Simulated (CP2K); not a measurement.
# PM3 run of CH3Cl3Si (methyltrichlorosilane)

What is the vertical ionisation energy of CH3Cl3Si (methyltrichlorosilane) at PM3? 

The results are computed with CP2K 2026.2.

4 further runs of the same task are left out: 3 that didn't finish, 1 set aside as unsound or not needed.

### Step 1. The system as given

CH3Cl3Si: 8 atoms, total charge 0, spin state singlet. As SMILES, `C[Si](Cl)(Cl)Cl`. Geometry: relaxed at PBE0-D4/def2-TZVP.

Bond lengths: C1–Si2 1.841 Å, Si2–Cl3 2.039 Å, Si2–Cl4 2.039 Å, Si2–Cl5 2.039 Å, C1–H6 1.092 Å, C1–H7 1.092 Å, C1–H8 1.092 Å. Some angles: C1–Si2–Cl3 110.7°, C1–Si2–Cl4 110.7°, C1–Si2–Cl5 110.6°, Cl3–Si2–Cl4 108.3°, Cl3–Si2–Cl5 108.3°, Cl4–Si2–Cl5 108.3°, Si2–C1–H6 110.0°, Si2–C1–H7 110.0°, Si2–C1–H8 110.0°, H6–C1–H7 109.0°.

### Step 2. The energy at PM3

The input, gas.inp:

```
&global
   project gas
   run_type ENERGY
   print_level MEDIUM
&end global
&force_eval
   method QS
   &dft
      &qs
         method PM3
         eps_default 1.0E-10
         &se
            &coulomb
               cutoff [angstrom] 50
               rc_range [angstrom] 0
            &end coulomb
            &exchange
               cutoff [angstrom] 50
               rc_range [angstrom] 0
            &end exchange
         &end se
      &end qs
      &poisson
         periodic NONE
         poisson_solver ANALYTIC
      &end poisson
      &scf
         scf_guess ATOMIC
         eps_scf 1.0E-07
         max_scf 50
         &ot
            minimizer DIIS
            preconditioner FULL_ALL
         &end ot
         &outer_scf
            eps_scf 1.0E-07
            max_scf 8
         &end outer_scf
      &end scf
      &print
         &moments
            periodic F
            reference COM
            max_moment 1
         &end moments
         &mo_cubes
            nlumo 3
            nhomo -1
            write_cube F
         &end mo_cubes
         &hirshfeld OFF
         &end hirshfeld
      &end print
   &end dft
   &subsys
      &cell
         abc 12 11.6 12.1
         periodic NONE
      &end cell
      &coord
         UNIT bohr
         C     -1.3774214    -0.5283674     1.2965411
         Si     1.0750652     0.3739768    -0.9990982
         Cl     4.4605095    -1.2094247    -0.0634948
         Cl     0.1245330    -0.8116374    -4.5395001
         Cl     1.5140486     4.2008612    -1.0843249
         H     -1.5958737    -2.5798541     1.3243201
         H     -0.8471642     0.1154623     3.1838106
         H     -3.1796532     0.3310800     0.7762995
      &end coord
      &topology
         &center_coordinates
         &end center_coordinates
      &end topology
   &end subsys
&end force_eval
```

Run with:

```
$ OMP_NUM_THREADS=1 cp2k.psmp -i gas.inp > gas.out 2>&1
```

Output:

```text
CP2K| version string:                                       CP2K version 2026.2
[...]
 GLOBAL| Method name                                                        CP2K
[...]
 GLOBAL| Run type                                                         ENERGY
[...]
                             - Atoms:                                          8
[...]
                             - Spherical basis functions:                     23
[...]
 Number of electrons:                                                         32
[...]
     1 OT DIIS     0.15E+00    0.0     0.25807411       -39.7719387710 -3.98E+01
[...]
     8 OT DIIS     0.15E+00    0.0     0.00000008       -43.8136722247 -5.43E-12
  *** SCF run converged in     8 steps ***
  Core-core repulsion energy [eV]:                           1952.05883979129840
  Core Hamiltonian energy [eV]:                             -1798.26738854143923
  Two-electron integral energy [eV]:                        -2692.04420864340227
  Electronic energy [eV]:                                   -3144.28949286314037
  Total energy [eV]:                                        -1192.23065307184197
  Atomic reference energy [eV]:                              1186.48310905955941
  Heat of formation [kcal/mol]:                              -132.54152411242526
[...]
 SE_DIPOLE| Moment [Debye]          2.08858862       0.76905616      -1.95478178
 SE_DIPOLE| Derivative [a.u.]       0.00000000       0.00000000       0.00000000
 *** WARNING in qs_scf_post_se.F:140 :: Printing of MO cube files not ***
 *** implemented for Semi-Empirical method.                           ***
 ENERGY| Total FORCE_EVAL ( QS ) energy [hartree]            -43.813672224707034
[...]
```

Run time: 0.71 s. Hardware: 1 thread of Arm Neoverse V1, shared host.

### Step 3. The doublet cation at the same level

The input, qs.inp:

```
&GLOBAL
    PROJECT_NAME qs
    RUN_TYPE ENERGY
    PRINT_LEVEL MEDIUM
&END
&FORCE_EVAL
    METHOD Quickstep
    &DFT
        CHARGE 1
        MULTIPLICITY 2
        LSD T
        ! Quickstep
        &QS
            METHOD PM3
            EPS_DEFAULT 1.0E-10
            &SE
                &COULOMB
                    CUTOFF [angstrom] 50
                    RC_RANGE [angstrom] 0
                &END
                &EXCHANGE
                    CUTOFF [angstrom] 50
                    RC_RANGE [angstrom] 0
                &END
            &END
        &END
        &POISSON
            PERIODIC NONE
            POISSON_SOLVER ANALYTIC
        &END
        &SCF
            SCF_GUESS ATOMIC
            EPS_SCF 1.0E-07
            MAX_SCF 50
            &OT
                MINIMIZER DIIS
                PRECONDITIONER FULL_ALL
            &END
            &OUTER_SCF
                EPS_SCF 1.0E-07
                MAX_SCF 8
            &END
        &END
        ! extra output
        &PRINT
            &MOMENTS
                PERIODIC F
                REFERENCE COM
                MAX_MOMENT 1
            &END
            &MO_CUBES
                NLUMO 3
                NHOMO -1
                WRITE_CUBE F
            &END
            &HIRSHFELD OFF
            &END
        &END
    &END
    &SUBSYS
        &CELL
            ABC 12 11.6 12.1
            PERIODIC NONE
        &END
        &COORD
            UNIT bohr
            C     -1.3774214    -0.5283674     1.2965411
            Si     1.0750652     0.3739768    -0.9990982
            Cl     4.4605095    -1.2094247    -0.0634948
            Cl     0.1245330    -0.8116374    -4.5395001
            Cl     1.5140486     4.2008612    -1.0843249
            H     -1.5958737    -2.5798541     1.3243201
            H     -0.8471642     0.1154623     3.1838106
            H     -3.1796532     0.3310800     0.7762995
        &END
        &TOPOLOGY
            &CENTER_COORDINATES
            &END
        &END
    &END
&END
```

Run with:

```
$ OMP_NUM_THREADS=1 cp2k.psmp -i qs.inp > qs.out 2>&1
```

Output:

```text
CP2K| version string:                                       CP2K version 2026.2
[...]
 GLOBAL| Method name                                                        CP2K
[...]
 GLOBAL| Run type                                                         ENERGY
[...]
                             - Atoms:                                          8
[...]
                             - Spherical basis functions:                     23
[...]
 Number of electrons:                                                         16
[...]
     1 OT DIIS     0.15E+00    0.0     0.13573138       -39.2005547652 -3.92E+01
[...]
     3 OT DIIS     0.15E+00    0.0     0.00000010       -43.4280069507 -1.38E-11
  *** SCF run converged in     3 steps ***
  Core-core repulsion energy [eV]:                           1952.05883979129840
  Core Hamiltonian energy [eV]:                             -1753.11650404503484
  Two-electron integral energy [eV]:                        -2761.35700601514918
  Electronic energy [eV]:                                   -3133.79500705260944
  Total energy [eV]:                                        -1181.73616726131104
  Atomic reference energy [eV]:                              1186.48310905955941
  Heat of formation [kcal/mol]:                               109.46708706680676
[...]
 SE_DIPOLE| Moment [Debye]          2.94502782       1.08328322      -2.75730462
 SE_DIPOLE| Derivative [a.u.]       0.00000000       0.00000000       0.00000000
 *** WARNING in qs_scf_post_se.F:140 :: Printing of MO cube files not ***
 *** implemented for Semi-Empirical method.                           ***
 ENERGY| Total FORCE_EVAL ( QS ) energy [hartree]            -43.428006950722725
[...]
```

It took 1.9 s on 1 thread of Arm Neoverse V1, shared host.

### Step 4. Outcome

Level: PM3.

| quantity | value |
| --- | --- |
| singlet CH3Cl3Si: total energy | -43.81367 Eh |
| singlet CH3Cl3Si: dipole moment | 2.96 D |
| singlet CH3Cl3Si: heat of formation | -132.5 kcal/mol |
| doublet cation: total energy | -43.42801 Eh |
| doublet cation: heat of formation | 109.5 kcal/mol |
| vertical ionisation energy (to the doublet cation) | 10.494 eV |

**Reading.** The vertical ionisation energy comes to 10.49 eV (242 kcal/mol).
